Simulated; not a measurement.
# Zn: candidate structures, part 2 of 4

Which of 2 starting structures gives the lowest energy for Zn? Each is relaxed alike.

DFT PBE, scalar-relativistic, plane waves, PAW.

## Step 4: Full relaxation (candidate A)

input.yaml reads:

```yaml
crystal:
  lattice:
    - [2.79904264, 0.0, 0.0]
    - [-1.39952132, 2.4240420326, 0.0]
    - [0.0, 0.0, 8.925355922]
  atoms:
    - { symbol: Zn, position: [0.0, 0.0, 0.0] }
    - { symbol: Zn, position: [0.0, 0.0, 0.5] }
    - { symbol: Zn, position: [0.3333333333, 0.6666666667, 0.75] }
    - { symbol: Zn, position: [0.6666666667, 0.3333333333, 0.25] }
basis:
  ecutwfc: 420
kpoints:
  mp_grid: { grid: [18, 18, 6] }
hamiltonian:
  xc: pbe
scf:
  occupations: { method: gaussian, width: 0.1 }
output:
  forces: true
  stress: true
  eigenvalues: true
relax:
  adjacent_minimum: "off"
  f_tol: 0.01
  max_steps: 80
  cell: { stress_tol: 0.05 }
```

What it wrote:

```text
Warning: RAYON_NUM_THREADS=1 ignored (pool sized by the plan → 1); use --threads N
Engine: dft, aarch64-unknown-linux-gnu
Pseudopotentials: kind: paw
Pseudopotential: Zn, paw, valence charge 12, recommended cutoff 420 eV (normal), Zn.paw
Functional definition: PBE
  parameter kappa = 0.804
  parameter beta = 0.06672455060314922
  exchange = pbe_x(kappa = kappa, mu = beta*pi^2/3)
  correlation = pbe_c(beta = beta)
Crystal: 4 atoms, lattice volume = 60.559 Å³
Basis set: ecut = 420 eV, 1193 PW (Γ), exchange–correlation on 40×40×120 points (8 copies of the dense FFT grid, shifted against one another)
Bands: 29, of which v1, the nominal top of the filled ones, is band 24 counted from 1 (23 counted from 0)
Symmetry: 24 space group operations
Space group: P63/mmc (ITA 194), of the structure as read, at distance tolerance 3.9e-5 Å
k-points: 148 of 1944
Non-local potential: Zn, projectors of the file, l = 0: 2, l = 1: 2, l = 2: 3, l = 3: 1
PAW form: soft (Blöchl's): semilocal exchange-correlation on the pseudo side does not see the compensation charge
PAW one-centre angular grid: Zn, 590 points (default); XC on 64 Gauss nodes
Initial density: superposition of atomic densities (neutral atoms: chi_scale 0, normalization atom), corrected by the library's trained network
Initial wavefunctions: pseudopotential atomic-orbital guess
Functional: x = pbe(κ = 0.804, μ = 0.2195149727645171), c = pbe(β = 0.06672455060314922)
SCF iter   1: F=—  HF=-13276.032130 eV  |F-HF|=—  |Δ(HF+E_count)|=         —  Δρ=1.39e-3  dr2=1.29e-3  ethr=1.77e-3  ⟨swp⟩=6.0  Hψ=17899  notcnv=0
preconditioner: auto → Kerker (q_TF=auto, 2.625 Å⁻¹)  [metal: Δε(μ)=0.017 eV  Ē_g=11.269 eV  σ=0.100 eV  W_gap=0.09  n_scr=12 (ndim 8)  ℏωp=33.1 eV  f_vac=0.000  D(μ)=1.10/eV (n_scr^D=4)]
SCF iter   2: F=—  HF=-13276.032903 eV  |F-HF|=—  |Δ(HF+E_count)|=   7.74e-4  Δρ=7.64e-4  dr2=4.46e-4  ethr=2.68e-6  ⟨swp⟩=2.1  Hψ=8905  notcnv=0
SCF iter   3: F=—  HF=-13276.032908 eV  |F-HF|=—  |Δ(HF+E_count)|=   4.26e-6  Δρ=4.96e-4  dr2=2.41e-4  ethr=9.30e-7  ⟨swp⟩=2.3  Hψ=7516  notcnv=0
SCF iter   4: F=—  HF=-13276.032888 eV  |F-HF|=—  |Δ(HF+E_count)|=   1.93e-5  Δρ=8.36e-5  dr2=4.99e-6  ethr=5.02e-7  ⟨swp⟩=2.9  Hψ=7638  notcnv=0
SCF iter   5: F=—  HF=-13276.032888 eV  |F-HF|=—  |Δ(HF+E_count)|=   3.58e-7  Δρ=5.04e-5  dr2=1.12e-6  ethr=1.04e-8  ⟨swp⟩=2.0  Hψ=7675  notcnv=0
SCF iter   6: F=—  HF=-13276.032888 eV  |F-HF|=—  |Δ(HF+E_count)|=   4.30e-7  Δρ=2.14e-5  dr2=2.05e-7  ethr=2.34e-9  ⟨swp⟩=2.0  Hψ=7663  notcnv=0
SCF iter   7: F=-13276.032888 eV  HF=-13276.032888 eV  |F-HF|=2.77e-8  |Δ(HF+E_count)|=   6.65e-8  Δρ=1.17e-5  dr2=3.68e-8  ethr=2.08e-10  ⟨swp⟩=7.5  Hψ=21795  notcnv=0
SCF 1 converged in 7 iterations: F = -13276.032888 eV  dr2 = 3.68e-8
relax step   1: F+E_penalty+E_count = -13276.03288753 eV  Δ(F+E_penalty+E_count) = +0.000e0 eV  max|allowed force component| = 1.850e-17 eV/Å  Δτ_max = 0.0000 Å  P = -0.433 GPa  Ω = 60.559 Å³  (7 SCF iters, dr2 threshold 1.00e-7 eV, accepted)
Crystal: 4 atoms, lattice volume = 60.257 Å³
Basis set: ecut = 420 eV, 1181 PW (Γ), exchange–correlation on 40×40×120 points (8 copies of the dense FFT grid, shifted against one another)
Initial density: handed on by an earlier stage of this run
Initial wavefunctions: those handed on with the density
iter 1 solved again at ethr=3.41e-7 eV; its pass at ethr=3.10e-3 eV (dr2=1.64e-4 eV) is discarded
SCF iter   1: F=—  HF=-13276.034237 eV  |F-HF|=—  |Δ(HF+E_count)|=         —  Δρ=5.33e-4  dr2=1.23e-4  ethr=3.41e-7  ⟨swp⟩=2.2  Hψ=20853  notcnv=0
preconditioner: auto → Kerker (q_TF=auto, 2.627 Å⁻¹)  [metal: Δε(μ)=0.003 eV  Ē_g=11.286 eV  σ=0.100 eV  W_gap=0.02  n_scr=12 (ndim 8)  ℏωp=33.1 eV  f_vac=0.000  D(μ)=1.19/eV (n_scr^D=4)]
SCF iter   2: F=—  HF=-13276.034207 eV  |F-HF|=—  |Δ(HF+E_count)|=   3.02e-5  Δρ=1.52e-4  dr2=1.24e-5  ethr=2.56e-7  ⟨swp⟩=2.0  Hψ=7303  notcnv=0
SCF iter   3: F=—  HF=-13276.034200 eV  |F-HF|=—  |Δ(HF+E_count)|=   7.04e-6  Δρ=1.41e-4  dr2=1.17e-5  ethr=2.59e-8  ⟨swp⟩=2.0  Hψ=7407  notcnv=0
SCF iter   4: F=—  HF=-13276.034197 eV  |F-HF|=—  |Δ(HF+E_count)|=   3.16e-6  Δρ=4.61e-5  dr2=5.72e-7  ethr=2.44e-8  ⟨swp⟩=2.6  Hψ=7798  notcnv=0
SCF iter   5: F=-13276.034197 eV  HF=-13276.034197 eV  |F-HF|=2.70e-8  |Δ(HF+E_count)|=   3.65e-7  Δρ=9.42e-6  dr2=3.72e-8  ethr=8.33e-10  ⟨swp⟩=4.5  Hψ=16808  notcnv=0
SCF 2 converged in 5 iterations: F = -13276.034197 eV  dr2 = 3.72e-8
relax step   2: F+E_penalty+E_count = -13276.03419727 eV  Δ(F+E_penalty+E_count) = -1.310e-3 eV  max|allowed force component| = 1.480e-16 eV/Å  Δτ_max = 0.0000 Å  P = -0.101 GPa  Ω = 60.257 Å³  energy of the carried Pulay correction = +2.278e-4 eV  (5 SCF iters, dr2 threshold 4.00e-7 eV, accepted)
Crystal: 4 atoms, lattice volume = 59.851 Å³
Basis set: ecut = 420 eV, 1183 PW (Γ), exchange–correlation on 40×40×120 points (8 copies of the dense FFT grid, shifted against one another)
iter 1 solved again at ethr=6.81e-7 eV; its pass at ethr=3.10e-3 eV (dr2=3.27e-4 eV) is discarded
SCF iter   1: F=—  HF=-13276.036532 eV  |F-HF|=—  |Δ(HF+E_count)|=         —  Δρ=8.65e-4  dr2=3.39e-4  ethr=6.81e-7  ⟨swp⟩=2.0  Hψ=23974  notcnv=0
preconditioner: auto → Kerker (q_TF=auto, 2.630 Å⁻¹)  [metal: Δε(μ)=0.038 eV  Ē_g=11.316 eV  σ=0.100 eV  W_gap=0.21  n_scr=12 (ndim 8)  ℏωp=33.3 eV  f_vac=0.000  D(μ)=1.37/eV (n_scr^D=4)]
SCF iter   2: F=—  HF=-13276.036478 eV  |F-HF|=—  |Δ(HF+E_count)|=   5.42e-5  Δρ=3.66e-4  dr2=7.22e-5  ethr=6.81e-7  ⟨swp⟩=2.0  Hψ=7238  notcnv=0
SCF iter   3: F=—  HF=-13276.036463 eV  |F-HF|=—  |Δ(HF+E_count)|=   1.42e-5  Δρ=2.81e-4  dr2=4.51e-5  ethr=1.51e-7  ⟨swp⟩=2.0  Hψ=7187  notcnv=0
SCF iter   4: F=—  HF=-13276.036457 eV  |F-HF|=—  |Δ(HF+E_count)|=   6.31e-6  Δρ=8.40e-5  dr2=2.28e-6  ethr=9.39e-8  ⟨swp⟩=2.8  Hψ=8292  notcnv=0
SCF iter   5: F=-13276.036457 eV  HF=-13276.036457 eV  |F-HF|=1.75e-7  |Δ(HF+E_count)|=   5.78e-8  Δρ=1.86e-5  dr2=1.33e-7  ethr=4.93e-10  ⟨swp⟩=3.6  Hψ=20771  notcnv=0
SCF 3 converged in 5 iterations: F = -13276.036457 eV  dr2 = 1.33e-7
relax step   3: F+E_penalty+E_count = -13276.03645699 eV  Δ(F+E_penalty+E_count) = -2.260e-3 eV  max|allowed force component| = 1.480e-16 eV/Å  Δτ_max = 0.0000 Å  P = +0.329 GPa  Ω = 59.851 Å³  energy of the carried Pulay correction = +5.589e-4 eV  (5 SCF iters, dr2 threshold 2.37e-7 eV, accepted)
[... from here on, the SCF cycles and remarks between the steps are left out ...]
relax step   4: F+E_penalty+E_count = -13276.03260066 eV  Δ(F+E_penalty+E_count) = +3.856e-3 eV  max|allowed force component| = 2.082e-16 eV/Å  Δτ_max = 0.0000 Å  P = +2.742 GPa  Ω = 58.288 Å³  energy of the carried Pulay correction = +1.959e-3 eV  (7 SCF iters, dr2 threshold 4.00e-7 eV, rejected (line search))
relax step   5: F+E_penalty+E_count = -13276.04277738 eV  Δ(F+E_penalty+E_count) = -6.320e-3 eV  max|allowed force component| = 2.822e-16 eV/Å  Δτ_max = 0.0000 Å  P = +0.440 GPa  Ω = 59.813 Å³  energy of the carried Pulay correction = +6.917e-4 eV  (9 SCF iters, accepted)
relax step   6: F+E_penalty+E_count = -13276.04343095 eV  Δ(F+E_penalty+E_count) = -6.536e-4 eV  max|allowed force component| = 1.480e-16 eV/Å  Δτ_max = 0.0000 Å  P = +0.574 GPa  Ω = 59.831 Å³  energy of the carried Pulay correction = +7.853e-4 eV  (6 SCF iters, dr2 threshold 4.00e-7 eV, accepted)
relax step   7: F+E_penalty+E_count = -13276.05421389 eV  Δ(F+E_penalty+E_count) = -1.078e-2 eV  max|allowed force component| = 1.480e-16 eV/Å  Δτ_max = 0.0000 Å  P = -1.509 GPa  Ω = 61.828 Å³  energy of the carried Pulay correction = -5.249e-4 eV  (6 SCF iters, dr2 threshold 4.00e-7 eV, accepted)
relax step   8: F+E_penalty+E_count = -13276.08911645 eV  Δ(F+E_penalty+E_count) = -3.490e-2 eV  max|allowed force component| = 2.267e-16 eV/Å  Δτ_max = 0.0000 Å  P = -1.321 GPa  Ω = 62.127 Å³  energy of the carried Pulay correction = -5.232e-4 eV  (6 SCF iters, dr2 threshold 4.00e-7 eV, accepted)
relax step   9: F+E_penalty+E_count = -13275.82626545 eV  Δ(F+E_penalty+E_count) = +2.629e-1 eV  max|allowed force component| = 1.434e-16 eV/Å  Δτ_max = 0.0000 Å  P = +13.514 GPa  Ω = 53.783 Å³  energy of the carried Pulay correction = +5.703e-3 eV  (7 SCF iters, dr2 threshold 4.00e-7 eV, rejected (line search))
relax step  10: F+E_penalty+E_count = -13276.08962973 eV  Δ(F+E_penalty+E_count) = -5.133e-4 eV  max|allowed force component| = 2.035e-16 eV/Å  Δτ_max = 0.0000 Å  P = -0.133 GPa  Ω = 60.837 Å³  energy of the carried Pulay correction = +3.101e-4 eV  (9 SCF iters, rejected (line search))
relax step  11: F+E_penalty+E_count = -13276.09429683 eV  Δ(F+E_penalty+E_count) = -5.180e-3 eV  max|allowed force component| = 1.480e-16 eV/Å  Δτ_max = 0.0000 Å  P = +0.241 GPa  Ω = 60.900 Å³  energy of the carried Pulay correction = +3.493e-4 eV  (9 SCF iters, accepted)
relax step  12: F+E_penalty+E_count = -13276.09450788 eV  Δ(F+E_penalty+E_count) = -2.110e-4 eV  max|allowed force component| = 2.914e-16 eV/Å  Δτ_max = 0.0000 Å  P = -0.002 GPa  Ω = 61.037 Å³  energy of the carried Pulay correction = +2.411e-4 eV  (5 SCF iters, dr2 threshold 4.00e-7 eV, accepted)
relax step  13: F+E_penalty+E_count = -13276.10300073 eV  Δ(F+E_penalty+E_count) = -8.493e-3 eV  max|allowed force component| = 2.868e-16 eV/Å  Δτ_max = 0.0000 Å  P = +0.234 GPa  Ω = 61.037 Å³  stress off target by 6.81e-1 GPa  SCF on the basis re-selected at this cell (its energy is not comparable with the rows above)  (8 SCF iters)
relax step  14: F+E_penalty+E_count = -13276.10381546 eV  Δ(F+E_penalty+E_count) = -8.147e-4 eV  max|allowed force component| = 1.480e-16 eV/Å  Δτ_max = 0.0000 Å  P = +0.065 GPa  Ω = 61.337 Å³  energy of the carried Pulay correction = -2.044e-4 eV  (4 SCF iters, dr2 threshold 4.00e-7 eV, accepted)
relax step  15: F+E_penalty+E_count = -13276.10379473 eV  Δ(F+E_penalty+E_count) = +2.073e-5 eV  max|allowed force component| = 3.377e-16 eV/Å  Δτ_max = 0.0000 Å  P = +0.002 GPa  Ω = 61.425 Å³  energy of the carried Pulay correction = -2.640e-4 eV  (5 SCF iters, dr2 threshold 4.56e-8 eV, accepted)
iter 1 solved again at ethr=6.23e-8 eV; its pass at ethr=3.10e-3 eV (dr2=2.99e-5 eV) is discarded
SCF iter   1: F=—  HF=-13276.103921 eV  |F-HF|=—  |Δ(HF+E_count)|=         —  Δρ=2.41e-4  dr2=7.57e-7  ethr=6.23e-8  ⟨swp⟩=3.2  Hψ=31089  notcnv=0
preconditioner: auto → none  [metal: Δε(μ)=0.044 eV  Ē_g=11.295 eV  σ=0.100 eV  W_gap=0.24  n_scr=8 (ndim 8)  ℏωp=32.8 eV  f_vac=0.000  D(μ)=0.59/eV (n_scr^D=4)]
SCF iter   2: F=—  HF=-13276.104024 eV  |F-HF|=—  |Δ(HF+E_count)|=   1.03e-4  Δρ=1.21e-4  dr2=2.68e-7  ethr=1.58e-9  ⟨swp⟩=2.4  Hψ=7866  notcnv=0
SCF iter   3: F=—  HF=-13276.104060 eV  |F-HF|=—  |Δ(HF+E_count)|=   3.63e-5  Δρ=3.03e-5  dr2=1.75e-7  ethr=5.58e-10  ⟨swp⟩=2.0  Hψ=7843  notcnv=0
SCF iter   4: F=—  HF=-13276.104062 eV  |F-HF|=—  |Δ(HF+E_count)|=   1.17e-6  Δρ=3.44e-6  dr2=1.73e-9  ethr=3.65e-10  ⟨swp⟩=2.0  Hψ=7744  notcnv=0
SCF iter   5: F=—  HF=-13276.104062 eV  |F-HF|=—  |Δ(HF+E_count)|=   1.52e-8  Δρ=1.94e-6  dr2=1.97e-10  ethr=3.61e-12  ⟨swp⟩=2.0  Hψ=7849  notcnv=0
SCF iter   6: F=-13276.104062 eV  HF=-13276.104062 eV  |F-HF|=6.35e-10  |Δ(HF+E_count)|=   8.36e-9  Δρ=5.18e-7  dr2=1.75e-11  ethr=1.00e-12  ⟨swp⟩=5.1  Hψ=18315  notcnv=0
SCF 16 converged in 6 iterations: F = -13276.104062 eV  dr2 = 1.75e-11
relax step  16: F+E_penalty+E_count = -13276.10406162 eV  Δ(F+E_penalty+E_count) = -2.669e-4 eV  max|allowed force component| = 2.822e-16 eV/Å  Δτ_max = 0.0000 Å  P = -0.001 GPa  Ω = 61.425 Å³  stress off target by 4.54e-3 GPa  SCF on the basis re-selected at this cell (its energy is not comparable with the rows above)  (6 SCF iters)
basis re-selected at this cell: Δ(F+E_penalty+E_count) = -2.669e-4 eV, ΔP = -0.003 GPa vs the last step (what re-selecting the basis moved, of the pressure what is left beyond the Pulay correction that the steps carried, after the strain that the cell walked since its last selection, with what the two solves' SCF thresholds leave and, on support functions, any second-order correction that the steps lacked; it is no measure of the basis error at this ecutwfc). This SCF's stress stands 4.54e-3 GPa from its target on what of the cell is left free (relax.cell.stress_tol is 5.00e-2 GPa) and its largest allowed force component is 2.82e-16 eV/Å (relax.f_tol is 1.00e-2 eV/Å): within both
SCF converged after 6 iterations
Free energy (F): -13276.104062 eV
Harris-Foulkes:  -13276.104062 eV  (|F-HF|=6.35e-10)
Internal energy: -13276.101128 eV  (E = F + TS)
E sigma→0 (E₀):  -13276.102595 eV
Entropy (-TS):   -0.002934 eV (-0.733 meV/atom)
Fermi energy:    10.840646 eV
--- Per-component energies (eV) ---
  E_band       = 188.155247
  E_kinetic    = 523.890071
  E_local      = -6192.189315  (includes V_loc(G=0)·N_el)
  E_nonlocal   = 2441.456763
  E_hartree    = 2595.649623
  E_xc         = -550.952373
  E_vxc        = -210.577842  (∫ρ·V_xc dr)
  E_paw        = -7298.471875  (= ΣΔE_a)
  E_vpaw       = -1565.722407  (= ΣTr[D̂ρ^β])
  E_aug_tail   = -0.001467  (compensation charges beyond the density's cutoff)
  E_ewald      = -4795.482555
  E_smearing   = -0.002934  (= −TS)
  E_closure    = -0.000000  (closes the sum)
  Σ components = -13276.104062   (vs F -13276.104062, Δ=0.00e0)
--- Forces (eV/Å), atoms counted from 1 ---
  atom   1  Zn     0.00000000    -0.00000000     0.00000000
  atom   2  Zn     0.00000000     0.00000000     0.00000000
  atom   3  Zn     0.00000000     0.00000000     0.00000000
  atom   4  Zn     0.00000000    -0.00000000     0.00000000
  max |Σ_I F_I| component: 5.55e-17 eV/Å
--- Stress (GPa, compression-positive) ---
        0.000335      -0.000000       0.000000
        0.000000       0.000335       0.000000
        0.000000       0.000000      -0.004536
  P = ⅓ Tr σ = -0.0013 GPa (-0.013 kbar)
--- Band table (eV; the first three rows and the last of 148) ---
  k-point 0: bands = ["0.5581", "1.7104", "1.7122", "2.2533", "2.9696", "3.2393", "3.2393", "3.2470", "3.2470", "3.2700", "3.2700", "3.2776", "3.2776", "3.2912", "3.2999", "3.6738", "3.6738", "3.7548", "3.7548", "3.7561", "3.7561", "3.8383", "3.8383", "7.1385", "7.3977", "14.6849", "14.6855", "23.0012", "26.7831"]
  k-point 1: bands = ["0.5966", "1.4261", "1.9453", "2.2475", "2.9717", "3.1260", "3.2400", "3.2400", "3.2468", "3.2468", "3.2701", "3.2701", "3.2769", "3.2769", "3.6015", "3.6767", "3.6767", "3.7345", "3.7345", "3.7765", "3.7765", "3.8354", "3.8354", "6.3052", "8.3186", "13.2682", "16.1644", "22.2696", "27.5653"]
  k-point 2: bands = ["0.7108", "1.1414", "2.0985", "2.2274", "2.9798", "3.0404", "3.2418", "3.2418", "3.2459", "3.2459", "3.2709", "3.2709", "3.2749", "3.2749", "3.6851", "3.6851", "3.7151", "3.7151", "3.7963", "3.7963", "3.8269", "3.8269", "4.0734", "5.4498", "9.4392", "11.9189", "17.6983", "20.8379", "29.1324"]
  k-point 147: bands = ["2.9693", "2.9693", "3.0655", "3.0655", "3.1194", "3.1194", "3.1330", "3.1330", "3.2491", "3.2491", "3.2627", "3.2627", "3.4194", "3.4194", "3.5042", "3.5042", "3.7580", "3.7580", "3.7769", "3.7769", "11.5018", "11.5018", "11.5286", "11.5286", "11.6748", "11.6748", "13.9955", "13.9955", "14.5309"]
--- Relaxed structure (14 steps of the walk, 11 accepted, 2 SCFs on fresh bases) ---
  F+E_penalty+E_count = -13276.10406162 eV   max|allowed force component| = 2.822e-16 eV/Å   (the final SCF, on the basis selected at the relaxed cell)
  cell:  # Å, volume = 61.4251 Å³
    - [2.636107121796323, 0.0, 0.0]
    - [-1.3180535608981614, 2.282935734572695, 0.0]
    - [0.0, 0.0, 10.206791912158568]
  atoms:
    - { symbol: Zn, position: [4.939174385748909e-33, -3.0472837138638517e-33, 5.447227738018918e-36] }
    - { symbol: Zn, position: [5.1825169284815095e-33, -2.795688317607846e-33, 0.5] }
    - { symbol: Zn, position: [0.33333333333333326, 0.6666666666666666, 0.75] }
    - { symbol: Zn, position: [0.6666666666666667, 0.33333333333333326, 0.25] }
```

Run time: 4.4 min. Hardware: 1 thread of an Arm CPU, shared host; peak memory 0.48 GiB.

Step by step:

```csv
step,E - E(step 1) (eV/cell),largest force component (eV/Å),pressure (GPa),volume (Å³)
1,0.0000,0.0000,-0.43,60.56
2,-0.0013,0.0000,-0.10,60.26
3,-0.0036,0.0000,0.33,59.85
4,0.0003,0.0000,2.74,58.29
5,-0.0099,0.0000,0.44,59.81
6,-0.0105,0.0000,0.57,59.83
7,-0.0213,0.0000,-1.51,61.83
8,-0.0562,0.0000,-1.32,62.13
9,0.2066,0.0000,13.51,53.78
10,-0.0567,0.0000,-0.13,60.84
11,-0.0614,0.0000,0.24,60.90
12,-0.0616,0.0000,0.00,61.04
13,-0.0701,0.0000,0.23,61.04
14,-0.0709,0.0000,0.07,61.34
15,-0.0709,0.0000,0.00,61.43
16,-0.0712,0.0000,0.00,61.43
```

Step 1 is the start. Steps 13, 16 each repeat the geometry before them on a plane-wave basis chosen anew, so the energy can jump there without any move. The walk judges its steps with a correction for the finite basis (Pulay term) that this column leaves out, so accepted steps can climb here and lower ones be refused.

|  | before | after | change |
| --- | --- | --- | --- |
| a (Å) | 2.799 | 2.636 | -5.8 % |
| b (Å) | 2.799 | 2.636 | -5.8 % |
| c (Å) | 8.925 | 10.207 | +14.4 % |
| volume (Å³/atom) | 15.14 | 15.36 | +1.4 % |
| shortest distance (Å) | 2.755 | 2.636 | -4.3 % |
| space group (0.01 Å) | P6_3/mmc | P6_3/mmc | same |

The run keeps the 24 symmetry operations of the start, so it could not have lowered the symmetry.

## Step 5: Candidate B: alpha-gallium type (Cmce, No. 64)

It takes space group Cmce (No. 64, orthorhombic). Conventional cell: a = 4.224 Å, b = 7.158 Å, c = 4.229 Å, α = 90.00°, β = 90.00°, γ = 90.00°. Zn (site symmetry m) is surrounded by 7 Zn at 2.28 to 2.62 Å.

```
CELL_PARAMETERS angstrom
2.11176 -3.57905 0.00000
2.11176 3.57905 0.00000
0.00000 0.00000 4.22915
ATOMIC_POSITIONS crystal
Zn 0.15250 0.84750 0.07850
Zn 0.65250 0.34750 0.42150
Zn 0.84750 0.15250 0.92150
Zn 0.34750 0.65250 0.57850
```

## Step 6: Quick check of gap, pressure and forces (candidate B)

input.yaml reads:

```yaml
crystal:
  lattice:
    - [2.1117641652, -3.5790486377, 0.0]
    - [2.1117641652, 3.5790486377, 0.0]
    - [0.0, 0.0, 4.2291463431]
  atoms:
    - { symbol: Zn, position: [0.1525, 0.8475, 0.0785] }
    - { symbol: Zn, position: [0.6525, 0.3475, 0.4215] }
    - { symbol: Zn, position: [0.8475, 0.1525, 0.9215] }
    - { symbol: Zn, position: [0.3475, 0.6525, 0.5785] }
basis:
  ecutwfc: 420
kpoints:
  mp_grid: { grid: [6, 6, 4] }
hamiltonian:
  xc: pbe
scf:
  occupations: { method: gaussian, width: 0.1 }
  lower_state_search: "off"
output:
  forces: true
  stress: true
  eigenvalues: true
```

What it wrote, shortened:

```text
Warning: RAYON_NUM_THREADS=1 ignored (pool sized by the plan → 1); use --threads N
[...]
[... 3 set-up lines as earlier in the session ...]
[...]
Crystal: 4 atoms, lattice volume = 63.929 Å³
Basis set: ecut = 420 eV, 1215 PW (Γ), exchange–correlation on 60×60×60 points (8 copies of the dense FFT grid, shifted against one another)
[...]
  atom   1  Zn     0.00000000    -0.78558650     0.20995965
  atom   2  Zn     0.00000000    -0.78558650    -0.20995965
  atom   3  Zn    -0.00000000     0.78558650    -0.20995965
  atom   4  Zn    -0.00000000     0.78558650     0.20995965
[...]
--- Stress (GPa, compression-positive) ---
        8.022287       0.000000       0.000000
        0.000000      17.346009       0.000000
        0.000000       0.000000      10.261770
  P = ⅓ Tr σ = 11.8767 GPa (118.767 kbar)
--- Band table (eV; the first three rows and the last of 39) ---
[... band rows left out ...]
[...]
```

It took 4.2 s on 1 thread of an Arm CPU, shared host; peak memory 0.34 GiB.

The probe gives pressure 11.9 GPa, largest force 0.81 eV/Å, gap on this mesh none (metal). Stress or forces are large, so a loose relaxation on a coarse mesh comes first.

(Continued in part 3 of 4.)
